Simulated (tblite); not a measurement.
# GFN2-xTB run of CH5BOSn (SMILES [BH]1C[O][SnH2]1)

What is the vertical singlet–triplet gap of CH5BOSn at GFN2-xTB? Input form: a Python script.

Program for the calculation: tblite 0.8.0.

4 further runs of the same task are left out: 4 set aside as unsound or not needed.

### Step 1. The structure to begin with

The species is CH5BOSn (9 atoms), meant as a singlet with charge 0. As SMILES, `[BH]1C[O][SnH2]1`. Geometry: a rough force-field guess.

Bond lengths: B1–C2 1.549 Å, C2–O3 1.419 Å, B1–Sn4 2.124 Å, O3–Sn4 1.877 Å, B1–H5 1.221 Å, C2–H6 1.104 Å, C2–H7 1.133 Å, Sn4–H8 1.768 Å, Sn4–H9 1.822 Å. Some angles: B1–C2–O3 106.3°, C2–B1–Sn4 83.9°, C2–O3–Sn4 97.3°, B1–Sn4–O3 72.6°, B1–C2–H6 108.9°, B1–C2–H7 110.4°, O3–C2–H6 111.0°, O3–C2–H7 111.5°, C2–B1–H5 140.9°, Sn4–B1–H5 135.2°.

### Step 2. Energy and gradient at GFN2-xTB

Input file xtb_job.py:

```python
# GFN2-xTB energy and gradient
import json
import numpy as np
from tblite.interface import Calculator

symbols = ["B", "C", "O", "Sn", "H", "H", "H", "H", "H"]
numbers = np.array([5, 6, 8, 50, 1, 1, 1, 1, 1])
positions = np.array([  # bohr
    [0.637405, 1.663526, -0.982091],
    [2.210035, -0.501911, 0.204468],
    [0.442763, -2.251987, 1.206779],
    [-2.497462, -0.475266, 0.325411],
    [0.902722, 3.654541, -2.119328],
    [3.375996, -1.384791, -1.283691],
    [3.505442, 0.265884, 1.727399],
    [-4.237900, -1.937347, -2.123674],
    [-4.171570, 0.879856, 3.012223],
])

calculator = Calculator("GFN2-xTB", numbers, positions, charge=0, uhf=0)
calculator.set("verbosity", 0)
calculator.add("spin-polarization", 1.0)
sp = calculator.singlepoint()

print(f"total energy: {sp.get('energy'):.8f} Eh")
eps = np.atleast_2d(sp.get("orbital-energies")) * 27.211386
occ = np.atleast_2d(sp.get("orbital-occupations"))
filled = occ.sum(axis=0) if eps.shape[0] == 1 else occ[0]
homo = np.nonzero(filled > 0.5)[0].max()
print("  MO   occupation   energy/eV")
for i in range(max(0, homo - 4), min(eps.shape[1], homo + 5)):
    print(f"{i + 1:4d} {filled[i]:10.4f} {eps[0, i]:12.4f}")
mu = sp.get("dipole") * 2.541746
print(f"Dipole moment: {np.linalg.norm(mu):.4f} D, components " + " ".join(f"{c:.4f}" for c in mu))
q = sp.get("charges")
g = sp.get("gradient")
print("atom     charge      dE/dx        dE/dy        dE/dz   (Eh/bohr)")
for i, s in enumerate(symbols):
    print(f"{s:<2}{i + 1:<3} {q[i]:9.4f} {g[i, 0]:12.7f} {g[i, 1]:12.7f} {g[i, 2]:12.7f}")
print(f"gradient norm {np.linalg.norm(g):.6f} Eh/bohr")
out = {k: np.asarray(sp.get(k)).tolist() for k in ("energy", "gradient", "charges", "dipole", "orbital-energies", "orbital-occupations")}
out.update(symbols=symbols, positions=(positions * 0.529177210903).tolist())
json.dump(out, open("results.json", "w"))
```

Started as:

```console
python xtb_job.py
```

Log:

```text
total energy: -11.97999960 Eh
  MO   occupation   energy/eV
   7     1.0000     -13.4996
   8     1.0000     -12.2276
   9     1.0000     -11.2823
  10     1.0000     -11.2303
  11     1.0000     -10.5814
  12     0.0000      -8.2846
  13     0.0000      -6.6574
  14     0.0000      -4.2185
  15     0.0000      -2.1764
Dipole moment: 2.7905 D, components 1.7132 1.8201 -1.2405
atom     charge      dE/dx        dE/dy        dE/dz   (Eh/bohr)
B 1      0.2380    0.0045820   -0.0358534    0.0174065
C 2      0.0127   -0.0234864   -0.0147093   -0.0013044
O 3     -0.3867   -0.0374675    0.0279543   -0.0148479
Sn4      0.1938    0.0585747   -0.0333502    0.0109894
H 5     -0.0851   -0.0086258    0.0218371   -0.0117078
H 6      0.0448   -0.0020850    0.0028996   -0.0096145
H 7      0.0395    0.0080468    0.0137620    0.0127379
H 8     -0.0244    0.0017571    0.0046466   -0.0103170
H 9     -0.0327   -0.0012959    0.0128133    0.0066578
gradient norm 0.104881 Eh/bohr
```

Run time: 0.16 s. Hardware: 1 thread of Arm Neoverse V1, shared host.

### Step 3. The triplet, same level

Input file calc.py:

```python
# GFN2-xTB energy and gradient
import json
import numpy as np
from tblite.interface import Calculator

symbols = ["B", "C", "O", "Sn", "H", "H", "H", "H", "H"]
numbers = np.array([5, 6, 8, 50, 1, 1, 1, 1, 1])
positions = np.array([  # bohr
    [0.637405, 1.663526, -0.982091],
    [2.210035, -0.501911, 0.204468],
    [0.442763, -2.251987, 1.206779],
    [-2.497462, -0.475266, 0.325411],
    [0.902722, 3.654541, -2.119328],
    [3.375996, -1.384791, -1.283691],
    [3.505442, 0.265884, 1.727399],
    [-4.237900, -1.937347, -2.123674],
    [-4.171570, 0.879856, 3.012223],
])

calculator = Calculator("GFN2-xTB", numbers, positions, charge=0, uhf=2)
calculator.set("verbosity", 0)
calculator.add("spin-polarization", 1.0)
sp = calculator.singlepoint()

print(f"Energy: {sp.get('energy') * 27.211386:.8f} eV")
eps = np.atleast_2d(sp.get("orbital-energies")) * 27.211386
occ = np.atleast_2d(sp.get("orbital-occupations"))
filled = occ.sum(axis=0) if eps.shape[0] == 1 else occ[0]
homo = np.nonzero(filled > 0.5)[0].max()
print(f"HOMO {eps[0, homo]:.4f} eV")
if homo + 1 < eps.shape[1]:
    print(f"LUMO {eps[0, homo + 1]:.4f} eV, gap {eps[0, homo + 1] - eps[0, homo]:.4f} eV")
mu = sp.get("dipole") * 2.541746
print(f"Dipole moment: {np.linalg.norm(mu):.4f} D, components " + " ".join(f"{c:.4f}" for c in mu))
q = sp.get("charges")
g = sp.get("gradient")
print("atom     charge      dE/dx        dE/dy        dE/dz   (Eh/bohr)")
for i, s in enumerate(symbols):
    print(f"{s:<2}{i + 1:<3} {q[i]:9.4f} {g[i, 0]:12.7f} {g[i, 1]:12.7f} {g[i, 2]:12.7f}")
print(f"gradient norm {np.linalg.norm(g):.6f} Eh/bohr")
out = {k: np.asarray(sp.get(k)).tolist() for k in ("energy", "gradient", "charges", "dipole", "orbital-energies", "orbital-occupations")}
out.update(symbols=symbols, positions=(positions * 0.529177210903).tolist())
json.dump(out, open("results.json", "w"))
```

Started as:

```console
python calc.py
```

Log:

```text
Energy: -323.88519463 eV
HOMO -7.7984 eV
LUMO -6.9143 eV, gap 0.8842 eV
Dipole moment: 1.6802 D, components -1.4452 0.7474 -0.4194
atom     charge      dE/dx        dE/dy        dE/dz   (Eh/bohr)
B 1      0.1240   -0.0005419   -0.0500596    0.0305345
C 2      0.0205   -0.0371184   -0.0099670   -0.0050042
O 3     -0.3936   -0.0234884    0.0319295   -0.0167253
Sn4      0.3339    0.0379282   -0.0230372    0.0076445
H 5     -0.0787    0.0056306    0.0190726   -0.0121192
H 6      0.0229   -0.0016834    0.0053407   -0.0116930
H 7      0.0115    0.0077537    0.0167404    0.0106220
H 8     -0.0146    0.0064214    0.0063092    0.0006163
H 9     -0.0260    0.0050982    0.0036714   -0.0038757
gradient norm 0.100593 Eh/bohr
```

Wall time 0.16 s (1 thread of Arm Neoverse V1, shared host).

### Step 4. Results

Level: GFN2-xTB.

```
                                        quantity         value
                           singlet: total energy  -11.98000 Eh
                          singlet: dipole moment        2.79 D
                            singlet: HOMO energy     -10.58 eV
                            singlet: LUMO energy      -8.28 eV
                          singlet: HOMO–LUMO gap       2.30 eV
               singlet: largest force on an atom    3.512 eV/Å
                           triplet: total energy  -11.90256 Eh
                          triplet: dipole moment        1.68 D
  triplet: HOMO energy (as the program lists it)      -7.80 eV
  triplet: LUMO energy (as the program lists it)      -6.91 eV
               triplet: largest force on an atom    3.015 eV/Å
vertical energy of the triplet above the singlet      2.107 eV
```

What this shows: At this shape the triplet lies 2.11 eV (49 kcal/mol) above the singlet. The largest force (singlet) is 3.51 eV/Å: the shape isn't a stationary point for this species at this level. Mulliken charges (singlet) run from -0.39 on O3 to +0.24 on B1. Mulliken charges (triplet) run from -0.39 on O3 to +0.33 on Sn4.
